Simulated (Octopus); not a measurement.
# ZrO2 (zirconia), step by step, part 2 of 4

Octopus 16.4.

### 3 Energy and gradient at PBEsol (scalar, in the pseudopotentials, pseudodojo_pbesol potentials, box margin 4.5 angstrom, extra states 0, grid spacing 0.195 angstrom, mix field default) (run 2)

The run is started by

```sh
$ OMP_NUM_THREADS=1 octopus > gs.log
```

The program printed:

```text
Version                : 16.4
************************** Calculation Mode **************************
Input: [CalculationMode = gs]
Input: [SpinComponents = unpolarized]
******************************* Space ********************************
Octopus will run in 3 dimension(s).
Octopus will treat the system as periodic in 0 dimension(s).
Input: [AllElectronType = no]
Input: [PseudopotentialSet = pseudodojo_pbesol]
Reading Coordinates from Coordinates block
****************************** Species *******************************
  Species 'O'
    type             : pseudopotential
    file format      : UPF2
    valence charge   : 6.0
    atomic number    :   8
    form on file     : kleinman-bylander
    lmax             : 2
    llocal           : -1
    projectors per l : 2
    total projectors : 6
    application form : kleinman-bylander
    orbitals         :  4
    bound orbitals   :  4
  Species 'Zr'
    type             : pseudopotential
    file format      : UPF2
    valence charge   : 12.0
    atomic number    :  40
    form on file     : kleinman-bylander
    lmax             : 2
    llocal           : -1
    projectors per l : 2
    total projectors : 6
    application form : kleinman-bylander
    orbitals         : 10
    bound orbitals   : 10
***************************** Symmetries *****************************
Symmetry elements : (C2) 2*(sigma)
Symmetry group    : C2v
Input: [CurvMethod = curv_affine]
Input: [DerivativesStencil = stencil_star]
Input: [SmearingFunction = semiconducting]
Input: [SymmetrizeDensity = no]
******************************* States *******************************
Total electronic charge  =       24.000
Number of states         =       12
States block-size        =        4
************************** Parallelization ***************************
Info: Octopus will run in *serial*
******************************** Grid ********************************
Simulation Box:
  Type = minimum
  Radius  [A] =   4.500
Main mesh:
  Spacing [A] = ( 0.195, 0.195, 0.195)    volume/point [A^3] =      0.00741
  # inner mesh =      79935
  # total mesh =     115194
  Grid Cutoff [eV] =   988.902370    Grid Cutoff [Ry] =    72.682990
Input: [StatesPack = yes]
Input: [StatesOrthogonalization = cholesky_serial]
Info: the XCFunctional has been selected to match the pseudopotentials
      used in the calculation.
**************************** Theory Level ****************************
Input: [TheoryLevel = kohn_sham]
Exchange-correlation:
  Exchange
    Perdew, Burke & Ernzerhof SOL (GGA)
  Correlation
    Perdew, Burke & Ernzerhof SOL (GGA)
****************************** Hartree *******************************
Input: [DressedOrbitals = no]
The chosen Poisson solver is 'interpolating scaling functions'
Input: [FilterPotentials = filter_TS]
Info: Pseudopotential for O
  Radii for localized parts:
    local part     =  1.1 A
    non-local part =  1.2 A
    orbitals       =  3.8 A
Info: Pseudopotential for Zr
  Radii for localized parts:
    local part     =  1.2 A
    non-local part =  1.3 A
    orbitals       =  6.2 A
Input: [RelativisticCorrection = non_relativistic]
Input: [DFTULevel = dft_u_none]
Input: [MagneticConstrain = 0]
****************** Approximate memory requirements *******************
Mesh
  global  :       0.9 MiB
  local   :       3.5 MiB
  total   :       4.4 MiB
States
  real    :      10.5 MiB (par_kpoints + par_states + par_domains)
  complex :      21.1 MiB (par_kpoints + par_states + par_domains)
Info: Generating external potential
      done.
Input: [InteractionTiming = timing_exact]
Info: Octopus initialization completed.
Info: Starting calculation mode.
Info: Allocating ground state wave-functions
      Block       1 contains       4 states:       1 -       4
      Block       2 contains       4 states:       5 -       8
      Block       3 contains       4 states:       9 -      12
Info: Ground-state allocation done.
Info: Could not find 'restart/gs' directory for restart.
Info: No restart information will be read.
** Warning:
**   Unable to read wavefunctions.
**   Starting from scratch!
**************************** Eigensolver *****************************
Input: [Eigensolver = cg]
Input: [Preconditioner = pre_filter]
Input: [PreconditionerFilterFactor = 0.5000]
Input: [SubspaceDiagonalization = standard]
Input: [MixField = potential] (what to mix during SCF cycles)
Input: [MixingScheme = broyden]
Info: Mixing uses    4 steps and restarts after   20 steps.
Input: [LCAOStart = lcao_states]
Input: [LCAOScaleFactor = 1.000]
Input: [LCAOMaximumOrbitalRadius = 10.58 A]
Info: Double-precision storage for     6 extra orbitals will be allocated.
Info: Unnormalized total charge =     23.994351
Info: Renormalized total charge =     24.000000
Info: Setting up Hamiltonian.
Info: Performing initial LCAO calculation with     18 orbitals.
Info: Getting Hamiltonian matrix elements.
Eigenvalues [eV]
 #st  Spin   Eigenvalue      Occupation
   1   --   -55.133321       2.000000
   2   --   -35.138654       2.000000
   3   --   -34.074416       2.000000
   4   --   -32.787868       2.000000
   5   --   -26.119018       2.000000
   6   --   -25.564136       2.000000
   7   --   -12.953256       2.000000
   8   --   -12.638615       2.000000
   9   --   -12.473571       2.000000
  10   --   -12.210472       2.000000
  11   --   -11.922549       2.000000
  12   --   -11.600808       2.000000
Info: Ground-state restart information will be written to 'restart/gs'.
Info: SCF using real wavefunctions.
Info: Starting SCF iteration.
*********************** SCF CYCLE ITER #    1 ************************
 etot  = -2.49833940E+03 abs_ev   =  3.52E+00 rel_ev   =  6.18E-03
 ediff =        9.18E+01 abs_dens =  5.13E+00 rel_dens =  2.14E-01
Converged eigenvectors: 0
#  State  Eigenvalue [eV]  Occupation    Error
      1      -55.150867    2.000000   ( 1.0E-02)
      2      -35.232940    2.000000   ( 3.1E-02)
      3      -34.139062    2.000000   ( 1.9E-02)
      4      -32.802472    2.000000   ( 9.3E-03)
      5      -26.190892    2.000000   ( 2.2E-02)
      6      -25.616092    2.000000   ( 1.3E-02)
      7      -13.261500    2.000000   ( 4.2E-02)
      8      -12.953121    2.000000   ( 3.6E-02)
      9      -12.714812    2.000000   ( 3.7E-02)
     10      -12.398834    2.000000   ( 3.1E-02)
     11      -12.159023    2.000000   ( 4.7E-02)
     12      -11.754993    2.000000   ( 2.9E-02)
                                                                     ^
*********************** SCF CYCLE ITER #    2 ************************
 etot  = -2.34959673E+03 abs_ev   =  6.67E+01 rel_ev   =  1.33E-01
 ediff =        5.47E+00 abs_dens =  3.42E+00 rel_dens =  1.43E-01
Converged eigenvectors: 0
#  State  Eigenvalue [eV]  Occupation    Error
      1      -56.245870    2.000000   ( 1.6E-02)
      2      -35.012578    2.000000   ( 4.0E-02)
      3      -34.610605    2.000000   ( 5.2E-02)
      4      -34.124533    2.000000   ( 2.0E-02)
      5      -21.312522    2.000000   ( 3.2E-02)
      6      -21.045479    2.000000   ( 3.9E-02)
      7       -9.122255    2.000000   ( 5.5E-02)
      8       -8.737744    2.000000   ( 6.6E-02)
      9       -8.549327    2.000000   ( 6.0E-02)
     10       -8.017407    2.000000   ( 6.0E-02)
     11       -7.611878    2.000000   ( 5.3E-02)
     12       -6.635272    2.000000   ( 3.7E-02)
                                                                     ^
[eigenvalue tables of the cycles between left out]
*********************** SCF CYCLE ITER #    3 ************************
 etot  = -2.30880924E+03 abs_ev   =  2.35E+01 rel_ev   =  4.91E-02
 ediff =        1.50E+00 abs_dens =  4.84E-01 rel_dens =  2.02E-02
*********************** SCF CYCLE ITER #    4 ************************
 etot  = -2.28775924E+03 abs_ev   =  2.08E+01 rel_ev   =  4.53E-02
 ediff =        7.74E-01 abs_dens =  1.05E+00 rel_dens =  4.38E-02
*********************** SCF CYCLE ITER #    5 ************************
 etot  = -2.27148121E+03 abs_ev   =  5.90E+00 rel_ev   =  1.31E-02
 ediff =        5.98E-01 abs_dens =  4.19E-01 rel_dens =  1.75E-02
*********************** SCF CYCLE ITER #    6 ************************
 etot  = -2.27324379E+03 abs_ev   =  3.17E+00 rel_ev   =  6.96E-03
 ediff =        6.48E-02 abs_dens =  4.56E-01 rel_dens =  1.90E-02
*********************** SCF CYCLE ITER #    7 ************************
 etot  = -2.27301998E+03 abs_ev   =  1.25E+00 rel_ev   =  2.76E-03
 ediff =        8.22E-03 abs_dens =  7.98E-02 rel_dens =  3.33E-03
*********************** SCF CYCLE ITER #    8 ************************
 etot  = -2.27326764E+03 abs_ev   =  3.13E-01 rel_ev   =  6.91E-04
 ediff =        9.10E-03 abs_dens =  9.71E-02 rel_dens =  4.05E-03
*********************** SCF CYCLE ITER #    9 ************************
 etot  = -2.27396087E+03 abs_ev   =  2.44E-01 rel_ev   =  5.39E-04
 ediff =        2.55E-02 abs_dens =  3.56E-02 rel_dens =  1.48E-03
*********************** SCF CYCLE ITER #   10 ************************
 etot  = -2.27372767E+03 abs_ev   =  3.34E-02 rel_ev   =  7.37E-05
 ediff =        8.57E-03 abs_dens =  1.75E-02 rel_dens =  7.29E-04
*********************** SCF CYCLE ITER #   11 ************************
 etot  = -2.27347352E+03 abs_ev   =  1.55E-02 rel_ev   =  3.43E-05
 ediff =        9.34E-03 abs_dens =  2.00E-02 rel_dens =  8.35E-04
*********************** SCF CYCLE ITER #   12 ************************
 etot  = -2.27357071E+03 abs_ev   =  6.10E-03 rel_ev   =  1.34E-05
 ediff =        3.57E-03 abs_dens =  9.88E-03 rel_dens =  4.12E-04
*********************** SCF CYCLE ITER #   13 ************************
 etot  = -2.27362550E+03 abs_ev   =  1.95E-03 rel_ev   =  4.29E-06
 ediff =        2.01E-03 abs_dens =  5.81E-03 rel_dens =  2.42E-04
*********************** SCF CYCLE ITER #   14 ************************
 etot  = -2.27359088E+03 abs_ev   =  2.45E-03 rel_ev   =  5.40E-06
 ediff =        1.27E-03 abs_dens =  2.75E-03 rel_dens =  1.15E-04
*********************** SCF CYCLE ITER #   15 ************************
 etot  = -2.27359358E+03 abs_ev   =  1.42E-03 rel_ev   =  3.12E-06
 ediff =        9.93E-05 abs_dens =  4.46E-04 rel_dens =  1.86E-05
*********************** SCF CYCLE ITER #   16 ************************
 etot  = -2.27360537E+03 abs_ev   =  1.70E-03 rel_ev   =  3.74E-06
 ediff =        4.33E-04 abs_dens =  9.87E-04 rel_dens =  4.11E-05
*********************** SCF CYCLE ITER #   17 ************************
 etot  = -2.27361051E+03 abs_ev   =  9.65E-04 rel_ev   =  2.13E-06
 ediff =        1.89E-04 abs_dens =  4.72E-04 rel_dens =  1.97E-05
*********************** SCF CYCLE ITER #   18 ************************
 etot  = -2.27360802E+03 abs_ev   =  2.14E-04 rel_ev   =  4.72E-07
 ediff =        9.16E-05 abs_dens =  2.38E-04 rel_dens =  9.92E-06
*********************** SCF CYCLE ITER #   19 ************************
 etot  = -2.27360755E+03 abs_ev   =  2.00E-04 rel_ev   =  4.42E-07
 ediff =        1.70E-05 abs_dens =  8.52E-05 rel_dens =  3.55E-06
*********************** SCF CYCLE ITER #   20 ************************
 etot  = -2.27360880E+03 abs_ev   =  2.69E-04 rel_ev   =  5.93E-07
 ediff =        4.60E-05 abs_dens =  8.60E-05 rel_dens =  3.58E-06
*********************** SCF CYCLE ITER #   21 ************************
 etot  = -2.27360876E+03 abs_ev   =  6.75E-05 rel_ev   =  1.49E-07
 ediff =        1.77E-06 abs_dens =  1.20E-05 rel_dens =  5.00E-07
*********************** SCF CYCLE ITER #   22 ************************
 etot  = -2.27360834E+03 abs_ev   =  7.54E-05 rel_ev   =  1.66E-07
 ediff =        1.53E-05 abs_dens =  2.67E-05 rel_dens =  1.11E-06
*********************** SCF CYCLE ITER #   23 ************************
 etot  = -2.27360845E+03 abs_ev   =  4.21E-05 rel_ev   =  9.28E-08
 ediff =        4.04E-06 abs_dens =  4.01E-06 rel_dens =  1.67E-07
Converged eigenvectors: 1
#  State  Eigenvalue [eV]  Occupation    Error
      1      -52.836017    2.000000   ( 9.6E-08)
      2      -31.694170    2.000000   ( 1.4E-07)
      3      -31.473147    2.000000   ( 9.1E-08)
      4      -31.136060    2.000000   ( 2.1E-07)
      5      -19.914003    2.000000   ( 2.2E-07)
      6      -19.538077    2.000000   ( 2.9E-07)
      7       -7.476052    2.000000   ( 1.3E-07)
      8       -7.232684    2.000000   ( 1.8E-07)
      9       -7.162944    2.000000   ( 8.7E-08)
     10       -6.752018    2.000000   ( 6.8E-08)
     11       -6.260154    2.000000   ( 8.7E-08)
     12       -5.381545    2.000000   ( 4.9E-07)
                                                                     ^
*********************** SCF CYCLE ITER #   24 ************************
 etot  = -2.27360856E+03 abs_ev   =  2.18E-05 rel_ev   =  4.81E-08
 ediff =        3.97E-06 abs_dens =  5.17E-06 rel_dens =  2.16E-07
Converged eigenvectors: 1
#  State  Eigenvalue [eV]  Occupation    Error
      1      -52.836013    2.000000   ( 8.9E-08)
      2      -31.694167    2.000000   ( 1.1E-07)
      3      -31.473143    2.000000   ( 7.0E-08)
      4      -31.136056    2.000000   ( 1.8E-07)
      5      -19.914007    2.000000   ( 1.9E-07)
      6      -19.538081    2.000000   ( 2.5E-07)
      7       -7.476055    2.000000   ( 1.4E-07)
      8       -7.232687    2.000000   ( 1.3E-07)
      9       -7.162947    2.000000   ( 9.1E-08)
     10       -6.752021    2.000000   ( 8.2E-08)
     11       -6.260157    2.000000   ( 8.7E-08)
     12       -5.381549    2.000000   ( 3.7E-07)
                                                                     ^
Info: SCF converged in   24 iterations
** Warning:
**   Some of the states are not fully converged!
Info: Number of matrix-vector products:       2234
Octopus emitted 2 warnings.
```

Wall time 11 s (1 thread of Intel Xeon Platinum 8488C (Sapphire Rapids), shared host); peak memory 0.099 GiB.

Run 3 isn't shown in full; the table further down has it.

(Part 2 of 4 ends here.)
